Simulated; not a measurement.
# SnSeS: a closer look at a trial structure

Aim: for this structure of SnSeS, see whether it has a gap, which orbitals make up the states near it and how charge is shared, tighten the relaxation, compute its phonons and get the carriers' masses.

Computed with an electronic-structure code (DFT PBE, scalar-relativistic, plane waves, PAW, unless a step's input says otherwise).

1 further run of the same task is left out (it didn't finish).

## (1) The system as given

It takes space group Amm2 (No. 38, orthorhombic). Conventional cell: a = 3.942 Å, b = 3.821 Å, c = 13.450 Å, α = 90.00°, β = 90.00°, γ = 90.00°. Around Sn (site symmetry mm2) lie 2 S at 2.45 Å and 2 Se at 2.57 Å. Se (site symmetry mm2) has 2 Sn at 2.57 Å as nearest neighbours. S (site symmetry mm2) is surrounded by 2 Sn at 2.45 Å.

As a file:

```xyz
3
Lattice="3.9423 0.0000 0.0000 0.0000 1.9105 6.7250 0.0000 -1.9105 6.7250" Properties=species:S:1:pos:R:3 pbc="T T T"
Sn    1.9712    0.0000   12.6654
Se    0.0000    0.0000    0.8664
S     1.9712    0.0000    4.4028
```

The cell was relaxed beforehand at this level, from a generated guess; it is a trial structure. At a tolerance of 0.02 Å it has space group Amm2 (No. 38); it has 33.77 Å³/atom, an uncorrected energy of -0.29 eV/atom over the elements.

## (2) Static run: bands, density of states and charges

File input.yaml:

```yaml
crystal:
  lattice:
    - [3.9423119, 0.0, 0.0]
    - [0.0, 1.9104699, 6.7249518]
    - [0.0, -1.9104699, 6.7249518]
  atoms:
    - { symbol: Sn, position: [0.5, 0.941673, 0.941673] }
    - { symbol: Se, position: [0.0, 0.064414, 0.064414] }
    - { symbol: S, position: [0.5, 0.327346, 0.327346] }
basis:
  ecutwfc: 420
kpoints:
  mp_grid: { grid: [10, 10, 10] }
  band_path:
    path:
      - [[0.0, 0.0, 0.0], [0.0, -0.5, -0.5], [0.0, -0.27017632, -0.72982368]]
      - [[0.0, 0.27017632, -0.27017632], [0.0, 0.0, 0.0], [-0.5, 0.0, 0.0], [-0.5, 0.27017632, -0.27017632]]
      - [[-0.5, -0.27017632, -0.72982368], [-0.5, -0.5, -0.5], [0.0, -0.5, -0.5]]
      - [[0.0, 0.0, 0.0], [0.0, 0.0, -0.5], [-0.5, 0.0, -0.5], [-0.5, 0.0, 0.0], [-0.5, -0.5, -0.5]]
    npoints: 14
hamiltonian:
  xc: pbe
scf:
  occupations: { method: gaussian, width: 0.02 }
  n_extra_bands: 7
output:
  forces: true
  stress: true
  eigenvalues: true
  populations: true
  dos: { projected: true, de: 0.02, nscf_kmesh: { grid: [15, 15, 15] } }
  bader: true
  write_density: true
  write_potential: true
  elf: true
  volumetric_format: npy
```

The run is started by

```console
$ dft run input.yaml --threads 1 --pin off --max-ram 3072MiB --backend cpu --events-out ev --progress --plain --runs-dir out
```

The log of the run:

```text
Warning: RAYON_NUM_THREADS=1 ignored (pool sized by the plan → 1); use --threads N
scf.n_extra_bands = 7 over 18 filled bands (N_el = 36.0): the run solves 25 bands
Engine: dft, x86_64-unknown-linux-gnu
Pseudopotentials: kind: paw
Pseudopotential: Sn, paw, valence charge 14, recommended cutoff 420 eV (normal), Sn.paw
Pseudopotential: Se, paw, valence charge 16, recommended cutoff 420 eV (normal), Se.paw
Pseudopotential: S, paw, valence charge 6, recommended cutoff 420 eV (normal), S.paw
Functional definition: PBE
  parameter kappa = 0.804
  parameter beta = 0.06672455060314922
  exchange = pbe_x(kappa = kappa, mu = beta*pi^2/3)
  correlation = pbe_c(beta = beta)
Crystal: 3 atoms, lattice volume = 101.300 Å³
Basis set: ecut = 420 eV, 2009 PW (Γ), exchange–correlation on 54×96×96 points (8 copies of the dense FFT grid, shifted against one another)
Bands: 25, of which v1, the nominal top of the filled ones, is band 18 counted from 1 (17 counted from 0)
Symmetry: 4 space group operations
Space group: Amm2 (ITA 38), of the structure as read, at distance tolerance 4.7e-5 Å
k-points: 186 of 1000 (time reversal used)
Non-local potential: Sn, projectors of the file, l = 0: 2, l = 1: 2, l = 2: 2, l = 3: 2
Non-local potential: Se, projectors of the file, l = 0: 2, l = 1: 2, l = 2: 3, l = 3: 1
Non-local potential: S, projectors of the file, l = 0: 2, l = 1: 2, l = 2: 2
PAW form: soft (Blöchl's): semilocal exchange-correlation on the pseudo side does not see the compensation charge
PAW one-centre angular grid: Sn, 590 points (default); XC on 64 Gauss nodes
PAW one-centre angular grid: Se, 590 points (default); XC on 64 Gauss nodes
PAW one-centre angular grid: S, 110 points (default); XC on 64 Gauss nodes
Initial density: superposition of atomic densities (neutral atoms: chi_scale 0, normalization atom), corrected by the library's trained network
Initial wavefunctions: pseudopotential atomic-orbital guess
Functional: x = pbe(κ = 0.804, μ = 0.2195149727645171), c = pbe(β = 0.06672455060314922)
SCF iter   1: F=—  HF=-12396.229112 eV  |F-HF|=—  |Δ(HF+E_count)|=         —  Δρ=1.92e-3  dr2=1.48e-2  ethr=1.77e-3  ⟨swp⟩=7.1  Hψ=24868  notcnv=0  defer=7
preconditioner: auto → Resta (q_TF=auto, 2.296 Å⁻¹)  ε∞=2.9  [insulator: Δε(μ)=0.407 eV  Ē_g=10.704 eV  σ=0.020 eV  W_gap=1.00  n_scr=18 (ndim 8)  ℏωp=14.8 eV  f_vac=0.186  D(μ)=0.00/eV (n_scr^D=0)  ε∞_Penn≈2.9]
SCF iter   2: F=—  HF=-12396.225593 eV  |F-HF|=—  |Δ(HF+E_count)|=   3.52e-3  Δρ=7.32e-4  dr2=7.45e-4  ethr=4.11e-5  ⟨swp⟩=3.2  Hψ=8212  notcnv=0  defer=462
SCF iter   3: F=—  HF=-12396.225564 eV  |F-HF|=—  |Δ(HF+E_count)|=   2.87e-5  Δρ=3.68e-4  dr2=2.22e-4  ethr=2.07e-6  ⟨swp⟩=2.4  Hψ=7374  notcnv=0  defer=462
SCF iter   4: F=—  HF=-12396.225610 eV  |F-HF|=—  |Δ(HF+E_count)|=   4.58e-5  Δρ=1.08e-4  dr2=1.94e-5  ethr=6.16e-7  ⟨swp⟩=2.0  Hψ=5380  notcnv=0  defer=462
SCF iter   5: F=—  HF=-12396.225520 eV  |F-HF|=—  |Δ(HF+E_count)|=   9.06e-5  Δρ=3.19e-5  dr2=1.33e-6  ethr=5.39e-8  ⟨swp⟩=2.0  Hψ=5634  notcnv=0  defer=462
SCF iter   6: F=—  HF=-12396.225521 eV  |F-HF|=—  |Δ(HF+E_count)|=   1.63e-6  Δρ=1.09e-5  dr2=1.93e-7  ethr=3.69e-9  ⟨swp⟩=2.9  Hψ=7565  notcnv=0  defer=462
SCF iter   7: F=-12396.225521 eV  HF=-12396.225521 eV  |F-HF|=9.88e-10  |Δ(HF+E_count)|=   2.85e-7  Δρ=3.28e-6  dr2=2.50e-8  ethr=2.78e-10  ⟨swp⟩=14.3  Hψ=36007  notcnv=0
SCF 1 converged in 7 iterations: F = -12396.225521 eV  dr2 = 2.50e-8
NSCF: frozen V_eff on 158 k-points
NSCF: frozen V_eff on 512 k-points
SCF converged after 7 iterations
Free energy (F): -12396.225521 eV
Harris-Foulkes:  -12396.225521 eV  (|F-HF|=9.88e-10)
Internal energy: -12396.225521 eV  (E = F + TS)
E sigma→0 (E₀):  -12396.225521 eV
Fermi energy:    4.480397 eV
--- Per-component energies (eV) ---
  E_band       = -625.795395
  E_kinetic    = 409.556788
  E_local      = -4953.295170  (includes V_loc(G=0)·N_el)
  E_nonlocal   = -597.965159
  E_hartree    = 2471.088723
  E_xc         = -580.982773
  E_vxc        = -278.038018  (∫ρ·V_xc dr)
  E_paw        = -6652.332438  (= ΣΔE_a)
  E_vpaw       = -148.233146  (= ΣTr[D̂ρ^β])
  E_aug_tail   = -0.000579  (compensation charges beyond the density's cutoff)
  E_ewald      = -2492.294913
  E_smearing   = -0.000000  (= −TS)
  E_closure    = 0.000000  (closes the sum)
  Σ components = -12396.225521   (vs F -12396.225521, Δ=0.00e0)
--- Forces (eV/Å), atoms counted from 1 ---
  atom   1  Sn     0.00000000     0.00000000     0.00710778
  atom   2  Se     0.00000000     0.00000000    -0.00485812
  atom   3  S      0.00000000    -0.00000000    -0.00223581
  max |Σ_I F_I| component: 1.39e-5 eV/Å
--- Stress (GPa, compression-positive) ---
       -0.016799       0.000000       0.000000
        0.000000      -0.000457      -0.000000
        0.000000      -0.000000      -0.003016
  P = ⅓ Tr σ = -0.0068 GPa (-0.068 kbar)
--- Band table (eV; the first three rows and the last of 186) ---
  k-point 0: bands = ["-43.0719", "-43.0688", "-42.8952", "-42.8637", "-42.8189", "-17.6858", "-17.6452", "-17.6396", "-17.6142", "-17.5588", "-9.3892", "-8.1171", "-1.8510", "1.3949", "1.6072", "2.7559", "3.4073", "3.9098", "4.6395", "6.0604", "9.1212", "9.2727", "9.6999", "11.0748", "12.1375"]
  k-point 1: bands = ["-43.0719", "-43.0688", "-42.8952", "-42.8637", "-42.8189", "-17.6829", "-17.6474", "-17.6394", "-17.6129", "-17.5601", "-9.3280", "-8.0948", "-1.8968", "1.0365", "1.6547", "2.6751", "3.4189", "3.6172", "4.9010", "6.4356", "9.1027", "9.1832", "9.8368", "11.4161", "11.9401"]
  k-point 2: bands = ["-43.0719", "-43.0688", "-42.8952", "-42.8637", "-42.8188", "-17.6784", "-17.6508", "-17.6390", "-17.6087", "-17.5633", "-9.1559", "-8.0382", "-2.1066", "0.4819", "1.7853", "2.3656", "3.1462", "3.4475", "5.2170", "7.3222", "8.7786", "9.0268", "10.4763", "11.3585", "12.1865"]
  k-point 185: bands = ["-43.0719", "-43.0685", "-42.8952", "-42.8637", "-42.8189", "-17.6744", "-17.6533", "-17.6438", "-17.6015", "-17.5676", "-8.6390", "-8.0694", "-2.9985", "0.2240", "1.6216", "1.6419", "2.8252", "4.3170", "4.9304", "7.9548", "8.2095", "8.9920", "11.2614", "12.2496", "12.9730"]
--- Löwdin populations: 3 sites ---
  site symbol       q [e]
     0     Sn     13.2175
     1     Se     16.2738
     2      S      6.3662
  spilling = 0.003960 (of n_electrons = 36.000000)
--- Bader charges: 3 sites ---
  site symbol  charge [e]  shift [e]
     0     Sn      1.3040     0.0005
     1     Se     -0.5630     0.0010
     2      S     -0.7410     0.0005
  estimated error of the sums over rays = 2.9e-4 e
```

Run time: 100 s. Hardware: 1 thread of Intel Xeon 6975P-C (Granite Rapids), shared host; peak memory 1 GiB.

Per atom:

```tsv
atom	Löwdin electrons	Bader charge (e)	Bader volume (Å³)
Sn1	13.22	+1.30	21.1
Se2	16.27	-0.56	38.6
S3	6.37	-0.74	35.7
```

bands.tsv at the labelled points (eV, zero at the valence-band top; the bands nearest the gap):

```
point  band 15  band 16  band 17  band 18  band 19  band 20  band 21  band 22
    Γ    -2.71    -1.56    -0.91    -0.41     0.32     1.74     4.80     4.95
    Y    -2.65    -2.51    -1.05    -0.33     1.21     1.72     5.13     5.16
   C0    -2.93    -2.14    -1.91    -0.83     1.13     3.83     4.34     4.47
   Σ0    -2.93    -2.14    -1.91    -0.83     1.13     3.83     4.34     4.47
    Γ    -2.71    -1.56    -0.91    -0.41     0.32     1.74     4.80     4.95
    Z    -3.18    -2.67    -2.10     0.00     1.21     4.24     4.58     4.59
   A0    -3.17    -3.03    -2.32    -1.66     1.49     2.79     2.89     6.18
   E0    -3.17    -3.03    -2.32    -1.66     1.49     2.79     2.89     6.18
    T    -2.70    -2.68    -1.49     0.00     0.61     3.64     3.89     4.67
    Y    -2.65    -2.51    -1.05    -0.33     1.21     1.72     5.13     5.16
    Γ    -2.71    -1.56    -0.91    -0.41     0.32     1.74     4.80     4.95
    S    -2.89    -2.13    -1.95    -0.82     1.15     3.95     4.31     4.31
    R    -3.22    -2.95    -2.39    -1.71     1.51     2.72     2.89     5.95
    Z    -3.18    -2.67    -2.10     0.00     1.21     4.24     4.58     4.59
    T    -2.70    -2.68    -1.49     0.00     0.61     3.64     3.89     4.67
```

Highest filled and lowest empty level along the path:

```
distance (1/Å)  highest filled (eV)  lowest empty (eV)
          0.00                -0.41               0.32
          0.13                -0.40               0.53
          0.27                -0.36               0.91
          0.40                -0.34               1.18
          0.58                -0.45               1.28
          0.79                -0.98               1.36
          1.01                -0.90               1.24
          1.22                -0.83               1.13
          1.41                -0.81               1.09
          1.67                -0.83               0.96
          1.92                -0.78               0.61
          2.17                -0.40               0.38
          2.40                -0.31               0.90
          2.62                -0.13               1.14
          2.85                -0.01               1.20
          3.10                -0.33               1.60
          3.35                -1.20               1.78
          3.61                -1.69               1.49
          3.80                -1.66               1.49
          4.01                -1.38               1.54
          4.23                -0.79               1.35
          4.44                -0.12               0.76
          4.67                -0.02               0.68
          4.89                -0.14               1.06
          5.12                -0.28               1.30
          5.35                -0.33               1.21
          5.53                -0.74               0.61
          5.78                -0.86               1.01
          6.02                -0.82               1.14
          6.26                -0.84               1.20
          6.49                -1.20               1.79
          6.72                -1.58               1.71
          6.94                -1.70               1.52
          7.18                -1.62               1.55
          7.43                -1.10               1.78
          7.67                -0.28               1.54
          7.89                 0.00               1.20
          8.02                 0.00               1.05
          8.16                 0.00               0.79
          8.29                 0.00               0.62
```

States per cell in windows of 1 eV, from dos.tsv and pdos.tsv (zero at the valence-band top):

```csv
from,to,total,Sn 5s,Sn 5p,Se 4p,S 3p
-8,-7,1.14,0.56,0.04,0.18,0.23
-7,-6,0.82,0.34,0.02,0.14,0.15
-6,-5,0.03,0.01,0.00,0.01,0.01
-5,-4,0.97,0.01,0.31,0.25,0.36
-4,-3,2.45,0.02,0.64,0.70,0.97
-3,-2,2.84,0.01,0.40,1.19,1.13
-2,-1,2.64,0.00,0.03,1.18,1.37
-1,0,1.10,0.00,0.02,0.75,0.32
0,1,0.14,0.04,0.01,0.04,0.04
1,2,1.89,0.59,0.12,0.57,0.48
2,3,0.49,0.01,0.26,0.05,0.06
3,4,2.28,0.02,1.22,0.35,0.30
4,5,2.32,0.01,1.38,0.29,0.27
5,6,0.89,0.00,0.27,0.06,0.06
```

A further 24 or so states lie below the table's range.

Axes a, b and c in the maps are those of this run's conventional cell (a, b, c = 3.942, 3.821, 13.450 Å).

Density in a lattice plane of the grid's cell (edges 3.94 and 13.45 Å, at 0.000 of the third edge), which holds Sn and Se and S.

Values in e/Å³, 12 rows by 6 columns:
```
25.06  1.77  0.18  0.05  0.18  1.77
 0.15  0.08  0.03  0.01  0.03  0.08
 0.02  0.05  0.22  0.41  0.22  0.05
 0.04  0.19  1.10  0.10  1.10  0.19
 0.02  0.05  0.19  0.31  0.19  0.05
 0.04  0.03  0.03  0.03  0.03  0.03
 0.05  0.04  0.02  0.01  0.02  0.04
 0.01  0.01  0.00  0.00  0.00  0.01
 0.00  0.00  0.01  0.01  0.01  0.00
 0.01  0.02  0.08  0.12  0.08  0.02
 0.06  0.15  1.78  9.74  1.78  0.15
 0.71  0.56  0.57  1.30  0.57  0.56
```
Columns run along the first of these edges and rows up along the second, over one cell in 6 and 12 even steps from the bottom left corner. Atoms in the plane (fractional): Sn at (0.50, 0.06), Se at (0.00, 0.94), S at (0.50, 0.67).

ELF in the same plane.

Ten even steps from ' ' (0.00) to '@' (0.92):
```
..++##==::==##++
**%%##::  ::##%%
%%%%==      ==%%
..    ..::..    
  ..##@@@@@@##..
  ++@@@@==@@@@++
  ++@@%%..%%@@++
  ..++######++..
      ::::::    
                
                
                
                
                
                
                
    ..::::::..  
  ..::::..::::..
====--      --==
**##**--::--**##
```
Columns run along the first of these edges and rows up along the second, over one cell in 8 and 20 even steps from the bottom left corner. Atoms in the plane (fractional): Sn at (0.50, 0.06), Se at (0.00, 0.94), S at (0.50, 0.67).

Both are smooth fields of the valence electrons: close to the nuclei they are not physical.

Outside the cores ELF peaks at 0.93 beside S, off the lines to its neighbours, 0.9 Å from S; 0.89 beside Se, off the lines to its neighbours, 0.8 Å from Se.

## (3) Relaxing to 0.001 eV/Å, on the response runs' mesh and smearing

File input.yaml:

```yaml
crystal:
  lattice:
    - [3.9423119, 0.0, 0.0]
    - [0.0, 1.9104699, 6.7249518]
    - [0.0, -1.9104699, 6.7249518]
  atoms:
    - { symbol: Sn, position: [0.5, 0.941673, 0.941673] }
    - { symbol: Se, position: [0.0, 0.064414, 0.064414] }
    - { symbol: S, position: [0.5, 0.327346, 0.327346] }
basis:
  ecutwfc: 420
kpoints:
  mp_grid: { grid: [10, 10, 10] }
hamiltonian:
  xc: pbe
scf:
  occupations: { method: fixed }
output:
  forces: true
  stress: true
  eigenvalues: true
relax:
  adjacent_minimum: "off"
  f_tol: 0.001
  max_steps: 60
  cell: { stress_tol: 0.01 }
```

The run is started by

```console
$ dft run input.yaml --threads 1 --pin off --max-ram 3072MiB --backend cpu --events-out ev --progress --plain --runs-dir out
```

The log of the run, shortened:

```text
Warning: RAYON_NUM_THREADS=1 ignored (pool sized by the plan → 1); use --threads N
[...]
[... 5 set-up lines as earlier in the session ...]
[...]
Crystal: 3 atoms, lattice volume = 101.300 Å³
Basis set: ecut = 420 eV, 2009 PW (Γ), exchange–correlation on 54×96×96 points (8 copies of the dense FFT grid, shifted against one another)
Bands: 22, of which v1, the nominal top of the filled ones, is band 18 counted from 1 (17 counted from 0)
[... 2 set-up lines as earlier in the session ...]
k-points: 186 of 1000 (time reversal used)
[...]
  atom   3  S      0.00000000    -0.00000000     0.00009952
[...]
--- Stress (GPa, compression-positive) ---
       -0.002221      -0.000000       0.000000
       -0.000000      -0.001241      -0.000000
        0.000000      -0.000000       0.003389
  P = ⅓ Tr σ = -0.0000 GPa (-0.000 kbar)
--- Band table (eV; the first three rows and the last of 186) ---
[... band rows left out ...]
[...]
--- Relaxed structure (3 steps of the walk, 2 accepted, 1 SCFs on fresh bases) ---
  F+E_penalty+E_count = -12396.22552343 eV   max|allowed force component| = 1.961e-4 eV/Å   (the final SCF, on the basis selected at the relaxed cell)
  cell:  # Å, volume = 101.2940 Å³
    - [3.9419662182898394, -6.515003807255437e-34, 0.0]
    - [-3.157213073919117e-34, 1.9103608030716246, 6.725511122695126]
    - [3.157213073919117e-34, -1.9103608030716246, 6.725511122695126]
  atoms:
    - { symbol: Sn, position: [0.5, 0.9416907421314374, 0.9416907421314374] }
    - { symbol: Se, position: [5.254038642355446e-56, 0.06439254887855778, 0.06439254887855778] }
    - { symbol: S, position: [0.5, 0.327349708990005, 0.327349708990005] }
```

Wall time 94 s (1 thread of Intel Xeon 6975P-C (Granite Rapids), shared host); peak memory 0.69 GiB.

Step by step:

```
step  E - E(step 1) (eV/cell)  largest force component (eV/Å)  pressure (GPa)  volume (Å³)
   1                   0.0000                          0.0071           -0.01       101.30
   2                   0.0000                          0.0079            0.01       101.29
   3                   0.0000                          0.0002            0.00       101.29
   4                   0.0000                          0.0002            0.00       101.29
```

Step 1 is the start. Step 4 repeats the geometry before it on a plane-wave basis chosen anew for that cell, so its energy need not be comparable with the rows above. Step 2 was tried and not accepted.

Lengths and angles in the start's conventional setting:

|  | before | after | change |
| --- | --- | --- | --- |
| a (Å) | 3.942 | 3.942 | 0.0 % |
| b (Å) | 3.821 | 3.821 | 0.0 % |
| c (Å) | 13.450 | 13.451 | 0.0 % |
| volume (Å³/atom) | 33.77 | 33.76 | 0.0 % |
| shortest distance (Å) | 2.452 | 2.453 | 0.0 % |
| space group (0.01 Å) | Amm2 | Amm2 | same |

The run keeps the 4 symmetry operations of the start, so it could not have lowered the symmetry.

[end of part 1 of 2]
